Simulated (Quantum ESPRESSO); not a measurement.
# KNa2Rh3 (P6/mmm) in Quantum ESPRESSO: notebook

The runs below take KNa2Rh3 through single point, equation of state, with LDA.

Everything below comes from runs of Quantum ESPRESSO 7.5. Logs are shortened: lines on timing, memory, paths and dates and some standing lists are left out, and cuts for length are marked.

## (1) Starting point

It takes space group P6/mmm (No. 191, hexagonal). The conventional cell has a = 5.899 Å, b = 5.899 Å, c = 3.520 Å, α = 90.00°, β = 90.00°, γ = 120.00°. K (site symmetry 6/mmm) has 6 Na at 3.41 Å and 12 Rh at 3.43 Å and 2 K at 3.52 Å as nearest neighbours. Na (site symmetry -6m2) is surrounded by 6 Rh at 2.45 Å. Around Rh (site symmetry mmm) lie 4 Na at 2.45 Å.

The cell was built by a generator and needn't be a form met in nature.

## (2) Single point, LDA, 16.62 Å³/atom

Input file pw.in:

```
&CONTROL
  calculation = 'scf'
  prefix = 'pwscf'
  outdir = './tmp'
  pseudo_dir = './pseudo'
  tprnfor = .true.
  tstress = .true.
  disk_io = 'nowf'
/
&SYSTEM
  ibrav = 0
  nat = 6
  ntyp = 3
  ecutwfc = 45
  ecutrho = 360
  nbnd = 48
  input_dft = 'pz'
  occupations = 'smearing'
  smearing = 'gaussian'
  degauss = 0.00734986
/
&ELECTRONS
  conv_thr = 1.2d-09
  electron_maxstep = 120
  mixing_beta = 0.5
/
ATOMIC_SPECIES
K     39.0983 k_pbesol_v1.4.uspp.F.UPF
Na    22.9898 na_pbesol_v1.5.uspp.F.UPF
Rh   102.9055 rh_pbesol_v1.4.uspp.F.UPF
CELL_PARAMETERS angstrom
   5.7788568635    0.0000000000    0.0000000000
  -2.8894284366    5.0046368486    0.0000000000
   0.0000000000    0.0000000000    3.4485812030
ATOMIC_POSITIONS crystal
K      0.0000000000    0.0000000000    0.0000000000
Na     0.3333333300    0.6666666700    0.0000000000
Na     0.6666666700    0.3333333300    0.0000000000
Rh     0.5000000000    0.0000000000    0.5000000000
Rh     0.5000000000    0.5000000000    0.5000000000
Rh     0.0000000000    0.5000000000    0.5000000000
K_POINTS automatic
4 4 7 0 0 0
```

Potentials or basis: GBRV 1.5 PBEsol.

Run with:

```sh
$ OMP_NUM_THREADS=1 pw.x -in pw.in > pw.out
```

pw.out:

```text
This program is part of the open-source Quantum ESPRESSO suite
     for quantum simulation of materials; please cite
         "P. Giannozzi et al., J. Phys.:Condens. Matter 21 395502 (2009);
         "P. Giannozzi et al., J. Phys.:Condens. Matter 29 465901 (2017);
         "P. Giannozzi et al., J. Chem. Phys. 152 154105 (2020);
     in publications or presentations arising from this work. More details at

     IMPORTANT: XC functional enforced from input :
     Exchange-correlation= PZ
                           (   1   1   0   0   0   0   0)
     Any further DFT definition will be discarded
     Please, verify this is what you really want

     Message from routine setup:
     using ibrav=0 with symmetry is DISCOURAGED, use correct ibrav instead

     G-vector sticks info
     --------------------
     sticks:   dense  smooth     PW     G-vecs:    dense   smooth      PW
     Sum        2941    1483    433                77715    27537    4311

     Using Slab Decomposition

     bravais-lattice index     =            0
     lattice parameter (alat)  =      10.9205  a.u.
     unit-cell volume          =     673.0566 (a.u.)^3
     number of atoms/cell      =            6
     number of atomic types    =            3
     number of electrons       =        72.00
     number of Kohn-Sham states=           48
     kinetic-energy cutoff     =      45.0000  Ry
     charge density cutoff     =     360.0000  Ry
     scf convergence threshold =      1.2E-09
     mixing beta               =       0.5000
     number of iterations used =            8  plain     mixing
     Exchange-correlation= PZ
                           (   1   1   0   0   0   0   0)

     celldm(1)=  10.920457  celldm(2)=   0.000000  celldm(3)=   0.000000
     celldm(4)=   0.000000  celldm(5)=   0.000000  celldm(6)=   0.000000

     crystal axes: (cart. coord. in units of alat)
               a(1) = (   1.000000   0.000000   0.000000 )
               a(2) = (  -0.500000   0.866025   0.000000 )
               a(3) = (   0.000000   0.000000   0.596758 )

     reciprocal axes: (cart. coord. in units 2 pi/alat)
               b(1) = (  1.000000  0.577350 -0.000000 )
               b(2) = (  0.000000  1.154701  0.000000 )
               b(3) = (  0.000000 -0.000000  1.675720 )

     PseudoPot. # 1 for K  read from file:
     k_pbesol_v1.4.uspp.F.UPF
     Pseudo is Ultrasoft + core correction, Zval =  9.0
     Generated by new atomic code, or converted to UPF format
     Using radial grid of  841 points,  6 beta functions with:
                l(1) =   0
                l(2) =   0
                l(3) =   1
                l(4) =   1
                l(5) =   2
                l(6) =   2
     Q(r) pseudized with  6 coefficients,  rinner =    1.500   1.500   1.500
                                                       1.500   1.500

     PseudoPot. # 2 for Na read from file:
     na_pbesol_v1.5.uspp.F.UPF
     Pseudo is Ultrasoft, Zval =  9.0
     Generated by new atomic code, or converted to UPF format
     Using radial grid of  819 points,  5 beta functions with:
                l(1) =   0
                l(2) =   0
                l(3) =   1
                l(4) =   1
                l(5) =   2
     Q(r) pseudized with  8 coefficients,  rinner =    1.250   1.250   1.250
                                                       1.250   1.250

     PseudoPot. # 3 for Rh read from file:
     rh_pbesol_v1.4.uspp.F.UPF
     Pseudo is Ultrasoft + core correction, Zval = 15.0
     Generated by new atomic code, or converted to UPF format
     Using radial grid of  969 points,  7 beta functions with:
                l(1) =   0
                l(2) =   0
                l(3) =   1
                l(4) =   1
                l(5) =   2
                l(6) =   2
                l(7) =   2
     Q(r) pseudized with  8 coefficients,  rinner =    1.200   1.200   1.200
                                                       1.200   1.200

     atomic species   valence    mass     pseudopotential
     K                 9.00    39.09830     K ( 1.00)
     Na                9.00    22.98980     Na( 1.00)
     Rh               15.00   102.90550     Rh( 1.00)

     24 Sym. Ops., with inversion, found

   Cartesian axes

     site n.     atom                  positions (alat units)
         1        K      tau(   1) = (   0.0000000   0.0000000   0.0000000  )
         2        Na     tau(   2) = (  -0.0000000   0.5773503   0.0000000  )
         3        Na     tau(   3) = (   0.5000000   0.2886751   0.0000000  )
         4        Rh     tau(   4) = (   0.5000000   0.0000000   0.2983792  )
         5        Rh     tau(   5) = (   0.2500000   0.4330127   0.2983792  )
         6        Rh     tau(   6) = (  -0.2500000   0.4330127   0.2983792  )

     number of k points=    16  Gaussian smearing, width (Ry)=  0.0073
                       cart. coord. in units 2pi/alat
        k(    1) = (   0.0000000   0.0000000   0.0000000), wk =   0.0178571
        k(    2) = (   0.0000000   0.0000000   0.2393886), wk =   0.0357143
        k(    3) = (   0.0000000   0.0000000   0.4787772), wk =   0.0357143
        k(    4) = (   0.0000000   0.0000000   0.7181658), wk =   0.0357143
        k(    5) = (   0.0000000   0.2886751   0.0000000), wk =   0.1071429
        k(    6) = (   0.0000000   0.2886751   0.2393886), wk =   0.2142857
[... 8 lines left out ...]
        k(   15) = (   0.2500000   0.4330127   0.4787772), wk =   0.2142857
        k(   16) = (   0.2500000   0.4330127   0.7181658), wk =   0.2142857

     Dense  grid:    77715 G-vectors     FFT dimensions: (  72,  72,  40)

     Smooth grid:    27537 G-vectors     FFT dimensions: (  48,  48,  27)

     Initial potential from superposition of free atoms

     starting charge      69.9832, renormalised to      72.0000

     negative rho (up, down):  1.618E-01 0.000E+00
     Starting wfcs are   54 randomized atomic wfcs

     Self-consistent Calculation

     iteration #  1     ecut=    45.00 Ry     beta= 0.50
     Davidson diagonalization with overlap
     ethr =  1.00E-02,  avg # of iterations =  6.4

     negative rho (up, down):  1.627E-01 0.000E+00

     total energy              =    -759.19316094 Ry
     estimated scf accuracy    <       1.48647127 Ry

     iteration #  2     ecut=    45.00 Ry     beta= 0.50
     Davidson diagonalization with overlap
     ethr =  2.06E-03,  avg # of iterations =  2.0
[... 69 lines left out ...]
     iteration # 10     ecut=    45.00 Ry     beta= 0.50
     Davidson diagonalization with overlap
     ethr =  2.35E-12,  avg # of iterations =  2.9

     negative rho (up, down):  1.559E-01 0.000E+00

     End of self-consistent calculation

          k = 0.0000 0.0000 0.0000 (  3451 PWs)   bands (ev):

   -39.3210 -39.3090 -33.9077 -33.7243 -33.7243 -33.5009 -33.4853 -33.4853
   -33.4676 -33.4676 -33.4119 -17.7395 -11.6389 -11.5711 -11.5548 -11.5548
   -11.4702 -11.4702  -1.4677  -1.4677  -1.0929   6.4603   7.9823   8.5556
     8.5556   9.1808   9.4568   9.4568   9.6901  10.0664  10.0664  11.1936
    11.1936  11.2942  11.2942  11.4497  12.5375  13.0093  13.9617  13.9617
    15.5344  15.5344  17.0289  19.7818  20.9024  20.9024  21.4496  21.5998

          k = 0.0000 0.0000 0.2394 (  3452 PWs)   bands (ev):
[... 55 lines left out ...]
   -39.3205 -39.3058 -33.9085 -33.7427 -33.7136 -33.4966 -33.4961 -33.4961
   -33.4918 -33.4794 -33.4215 -17.6762 -11.6824 -11.6191 -11.5139 -11.5109
   -11.4979 -11.4962  -1.7288  -1.3884  -1.3880   7.8327   8.7530   8.8295
     9.0730   9.3638   9.6646   9.7004  10.1737  10.6932  10.7895  11.0552
    11.0839  11.1953  11.4852  11.5052  11.7292  13.0423  13.3463  14.6604
    14.7484  15.3220  15.5447  19.1194  19.5060  19.9169  20.3254  20.7759

          k = 0.0000-0.5774 0.0000 (  3428 PWs)   bands (ev):

   -39.3169 -39.3129 -33.8447 -33.7725 -33.7093 -33.5022 -33.4898 -33.4787
   -33.4752 -33.4676 -33.4377 -17.7386 -11.6162 -11.5936 -11.5578 -11.5283
   -11.4963 -11.4672  -1.5116  -1.4786  -1.0970   7.6858   8.6976   8.7547
     9.1327   9.3699   9.5175   9.8091   9.9067   9.9274  10.1629  10.3010
    10.4142  10.6340  10.6390  10.7281  11.2550  11.3700  13.0015  14.4982
    16.6820  16.9322  19.0894  19.4041  19.7423  20.3762  21.3965  21.7162

          k = 0.0000-0.5774 0.2394 (  3406 PWs)   bands (ev):

   -39.3155 -39.3136 -33.8486 -33.7742 -33.7087 -33.5018 -33.4910 -33.4821
   -33.4748 -33.4732 -33.4373 -17.7264 -11.6235 -11.6107 -11.5496 -11.5214
   -11.4934 -11.4725  -1.4869  -1.4603  -1.2275   7.8061   8.9111   8.9987
     9.1606   9.4235   9.6957   9.8016   9.8305  10.1310  10.1512  10.2618
    10.4127  10.5629  10.5812  10.6247  11.2430  11.2796  13.4209  14.5262
    17.0225  17.3246  18.1632  18.9479  19.3341  20.4882  21.0433  21.2598

          k = 0.0000-0.5774 0.4788 (  3450 PWs)   bands (ev):

   -39.3152 -39.3124 -33.8570 -33.7778 -33.7072 -33.5009 -33.4939 -33.4898
   -33.4859 -33.4738 -33.4365 -17.6988 -11.6428 -11.6333 -11.5312 -11.5129
   -11.4933 -11.4843  -1.5074  -1.4314  -1.4191   8.0452   9.0729   9.2087
     9.4281   9.5686   9.7281   9.8880  10.1002  10.2034  10.2539  10.3747
    10.4016  10.6313  10.7558  10.8956  11.1293  11.2156  14.3910  14.6090
    16.1638  16.8451  17.6869  17.8905  18.8915  20.6314  20.7925  21.0542

          k = 0.0000-0.5774 0.7182 (  3444 PWs)   bands (ev):

   -39.3164 -39.3098 -33.8636 -33.7805 -33.7061 -33.5001 -33.4964 -33.4962
   -33.4961 -33.4730 -33.4358 -17.6765 -11.6647 -11.6366 -11.5165 -11.5107
   -11.4968 -11.4937  -1.7200  -1.3862  -1.3854   8.2212   8.9688   9.2725
     9.3479   9.7003   9.8333   9.9659  10.0365  10.1642  10.1697  10.1816
    10.5645  11.0450  11.1921  11.5829  11.8425  12.2192  13.9965  14.5745
    14.8851  15.4834  16.2341  18.8980  18.9508  20.1831  20.6110  21.7258

          k = 0.2500 0.4330 0.0000 (  3422 PWs)   bands (ev):

   -39.3169 -39.3129 -33.8425 -33.7774 -33.7068 -33.5040 -33.4898 -33.4787
   -33.4697 -33.4676 -33.4411 -17.7386 -11.6162 -11.5936 -11.5572 -11.5280
   -11.4978 -11.4666  -1.5034  -1.4867  -1.0970   7.7179   8.6668   8.7328
     9.0904   9.4193   9.5244   9.5336   9.8378   9.9797  10.2114  10.3008
    10.6078  10.6336  10.8754  11.0743  11.1818  11.3148  12.1373  15.6446
    16.1043  16.9113  18.8825  19.2974  19.5520  19.9790  21.9227  22.7465
[... 21 lines left out ...]
   -39.3164 -39.3098 -33.8615 -33.7852 -33.7036 -33.5017 -33.4964 -33.4962
   -33.4961 -33.4678 -33.4393 -17.6765 -11.6648 -11.6365 -11.5170 -11.5082
   -11.5006 -11.4919  -1.7200  -1.3859  -1.3856   8.4106   8.9264   9.0615
     9.2717   9.5560   9.6422   9.8631   9.9860  10.2608  10.2675  10.4522
    10.8739  11.0482  11.2812  11.4707  11.8588  12.5230  13.5442  13.9664
    14.8044  15.9023  16.8706  18.5557  19.6045  19.6609  20.2785  20.6693

     the Fermi energy is    11.3321 ev

!    total energy              =    -759.67742598 Ry
     estimated scf accuracy    <          1.1E-10 Ry
     smearing contrib. (-TS)   =      -0.00246749 Ry
     internal energy E=F+TS    =    -759.67495849 Ry

     The total energy is F=E-TS. E is the sum of the following terms:
     one-electron contribution =    -340.02617761 Ry
     hartree contribution      =     209.91234429 Ry
     xc contribution           =    -126.49895324 Ry
     ewald contribution        =    -503.06217193 Ry

     convergence has been achieved in  10 iterations

     negative rho (up, down):  1.559E-01 0.000E+00

     Forces acting on atoms (cartesian axes, Ry/au):

     atom    1 type  1   force =     0.00000000    0.00000000    0.00000000
     atom    2 type  2   force =     0.00000000   -0.00000000    0.00000000
     atom    3 type  2   force =     0.00000000    0.00000000    0.00000000
     atom    4 type  3   force =     0.00000000   -0.00000000   -0.00000000
     atom    5 type  3   force =     0.00000000    0.00000000   -0.00000000
     atom    6 type  3   force =     0.00000000    0.00000000    0.00000000

     Total force =     0.000000     Total SCF correction =     0.000000

     Computing stress (Cartesian axis) and pressure

     negative rho (up, down):  1.559E-01 0.000E+00
          total   stress  (Ry/bohr**3)                   (kbar)     P=      141.89
   0.00047006   0.00000000   0.00000000           69.15        0.00        0.00
   0.00000000   0.00047006  -0.00000000            0.00       69.15       -0.00
   0.00000000   0.00000000   0.00195350            0.00        0.00      287.37

=------------------------------------------------------------------------------=
   JOB DONE.
=------------------------------------------------------------------------------=
```

Wall time 68 s (1 thread of Intel Xeon Platinum 8488C (Sapphire Rapids), shared host); peak memory 0.48 GiB.

What came out:

| Item | Value |
| --- | --- |
| Free energy | -10335.9379 eV |
| Pressure | 14.2 GPa |
| Band gap on the k mesh | none (metal or under the smearing width) |

Caveat: the potentials were made for another functional, which shifts forces and pressure.

## (3) Single point, LDA, 16.98 Å³/atom

pw.in: that of step 2 with these lines changed.

```diff
@@ -31,5 +31,5 @@
 CELL_PARAMETERS angstrom
-   5.7788568635    0.0000000000    0.0000000000
-  -2.8894284366    5.0046368486    0.0000000000
-   0.0000000000    0.0000000000    3.4485812030
+   5.8195543794    0.0000000000    0.0000000000
+  -2.9097771947    5.0398819313    0.0000000000
+   0.0000000000    0.0000000000    3.4728677863
 ATOMIC_POSITIONS crystal
```

Potentials or basis: GBRV 1.5 PBEsol.

Run with:

```sh
$ OMP_NUM_THREADS=1 pw.x -in pw.in > pw.out
```

It took 65 s on 1 thread of Intel Xeon Platinum 8488C (Sapphire Rapids), shared host; peak memory 0.49 GiB.

It converged, with:

- Free energy: -10336.1124 eV
- Pressure: 11.8 GPa
- Band gap on the k mesh: none (metal or under the smearing width)

Caveat: the potentials were made for another functional, which shifts forces and pressure.

## (4) Single point, LDA, 17.33 Å³/atom

pw.in: that of step 3 with these lines changed.

```diff
@@ -31,5 +31,5 @@
 CELL_PARAMETERS angstrom
-   5.8195543794    0.0000000000    0.0000000000
-  -2.9097771947    5.0398819313    0.0000000000
-   0.0000000000    0.0000000000    3.4728677863
+   5.8596905055    0.0000000000    0.0000000000
+  -2.9298452577    5.0746408361    0.0000000000
+   0.0000000000    0.0000000000    3.4968193555
 ATOMIC_POSITIONS crystal
```

Run with:

```sh
$ OMP_NUM_THREADS=1 pw.x -in pw.in > pw.out
```

Wall time 68 s (1 thread of Intel Xeon Platinum 8488C (Sapphire Rapids), shared host); peak memory 0.5 GiB.

The run converged. Its results:

| Quantity | Value |
| --- | --- |
| Free energy | -10336.2573 eV |
| Pressure | 9.7 GPa |
| Band gap on the k mesh | none (metal or under the smearing width) |

Caveat: the potentials were made for another functional, which shifts forces and pressure.

## (5) Single point, LDA, 17.68 Å³/atom

pw.in: that of step 4 with these lines changed.

```diff
@@ -31,5 +31,5 @@
 CELL_PARAMETERS angstrom
-   5.8596905055    0.0000000000    0.0000000000
-  -2.9298452577    5.0746408361    0.0000000000
-   0.0000000000    0.0000000000    3.4968193555
+   5.8992842100    0.0000000000    0.0000000000
+  -2.9496421100    5.1089299900    0.0000000000
+   0.0000000000    0.0000000000    3.5204472300
 ATOMIC_POSITIONS crystal
```

Run with:

```sh
$ OMP_NUM_THREADS=1 pw.x -in pw.in > pw.out
```

It took 71 s on 1 thread of Intel Xeon Platinum 8488C (Sapphire Rapids), shared host; peak memory 0.51 GiB.

The run converged. Its results:

| Item | Value |
| --- | --- |
| Free energy | -10336.3756 eV |
| Pressure | 7.8 GPa |
| Band gap on the k mesh | none (metal or under the smearing width) |

Caveat: the potentials were made for another functional, which shifts forces and pressure.

## (6) Single point, LDA, 18.04 Å³/atom

pw.in: that of step 5 with these lines changed.

```diff
@@ -31,5 +31,5 @@
 CELL_PARAMETERS angstrom
-   5.8992842100    0.0000000000    0.0000000000
-  -2.9496421100    5.1089299900    0.0000000000
-   0.0000000000    0.0000000000    3.5204472300
+   5.9383534559    0.0000000000    0.0000000000
+  -2.9691767330    5.1427649495    0.0000000000
+   0.0000000000    0.0000000000    3.5437621295
 ATOMIC_POSITIONS crystal
```

Potentials or basis: GBRV 1.5 PBEsol.

Run with:

```sh
$ OMP_NUM_THREADS=1 pw.x -in pw.in > pw.out
```

Run time: 71 s. Hardware: 1 thread of Intel Xeon Platinum 8488C (Sapphire Rapids), shared host; peak memory 0.52 GiB.

It converged, with:

| Quantity | Value |
| --- | --- |
| Free energy | -10336.4700 eV |
| Pressure | 6.1 GPa |
| Band gap on the k mesh | none (metal or under the smearing width) |

Caveat: the potentials were made for another functional, which shifts forces and pressure.

## (7) Single point, LDA, 18.39 Å³/atom

pw.in: that of step 6 with these lines changed.

```diff
@@ -31,5 +31,5 @@
 CELL_PARAMETERS angstrom
-   5.9383534559    0.0000000000    0.0000000000
-  -2.9691767330    5.1427649495    0.0000000000
-   0.0000000000    0.0000000000    3.5437621295
+   5.9769152732    0.0000000000    0.0000000000
+  -2.9884576417    5.1761604628    0.0000000000
+   0.0000000000    0.0000000000    3.5667742167
 ATOMIC_POSITIONS crystal
```

Run with:

```sh
$ OMP_NUM_THREADS=1 pw.x -in pw.in > pw.out
```

It took 77 s on 1 thread of Intel Xeon Platinum 8488C (Sapphire Rapids), shared host; peak memory 0.53 GiB.

Results (log left out):

| Item | Value |
| --- | --- |
| Free energy | -10336.5431 eV |
| Pressure | 4.6 GPa |
| Band gap on the k mesh | none (metal or under the smearing width) |

Caveat: the potentials were made for another functional, which shifts forces and pressure.

## (8) Single point, LDA, 18.74 Å³/atom

pw.in: that of step 7 with these lines changed.

```diff
@@ -31,5 +31,5 @@
 CELL_PARAMETERS angstrom
-   5.9769152732    0.0000000000    0.0000000000
-  -2.9884576417    5.1761604628    0.0000000000
-   0.0000000000    0.0000000000    3.5667742167
+   6.0149858236    0.0000000000    0.0000000000
+  -3.0074929169    5.2091305267    0.0000000000
+   0.0000000000    0.0000000000    3.5894931364
 ATOMIC_POSITIONS crystal
```

Run with:

```sh
$ OMP_NUM_THREADS=1 pw.x -in pw.in > pw.out
```

Run time: 73 s. Hardware: 1 thread of Intel Xeon Platinum 8488C (Sapphire Rapids), shared host; peak memory 0.54 GiB.

It converged, with:

- Free energy: -10336.5968 eV
- Pressure: 3.2 GPa
- Band gap on the k mesh: none (metal or under the smearing width)

Caveat: the potentials were made for another functional, which shifts forces and pressure.

## (9) Equation of state, LDA

Potentials or basis: GBRV 1.5 PBEsol.

No new run: the results of the series are fitted here.

What came out:

| Property | Result |
| --- | --- |
| Equilibrium volume | 19.81 Å³/atom (rough: see the caveat) |
| Bulk modulus at fixed shape and positions | 54 GPa (rough) |

Energy against volume, from the lowest point:
```
volume (Å³/atom)  energy (meV/atom)
          16.623             109.81
          16.976              80.73
          17.330              56.57
          17.684              36.86
          18.037              21.12
          18.391               8.95
          18.745               0.00
```

Caveat: the potentials were made for another functional, which shifts forces and pressure; the minimum lies near or beyond the end of the volumes run; the cell was scaled at fixed shape and fractional positions, which overstates the stiffness of a crystal with free parameters, most of all of layers and chains.

## (10) The reference run

An earlier run on the cell as given: functional PBE; potentials or basis SSSP 1.3 efficiency PBE; cutoff 816 eV; density cutoff 6531 eV; k mesh 5 × 5 × 8; occupations fermi-dirac, width 0.05 eV; no spin polarisation.

- Pressure: 15.4 GPa
- Band gap on the k mesh: none (metal or under the smearing width)
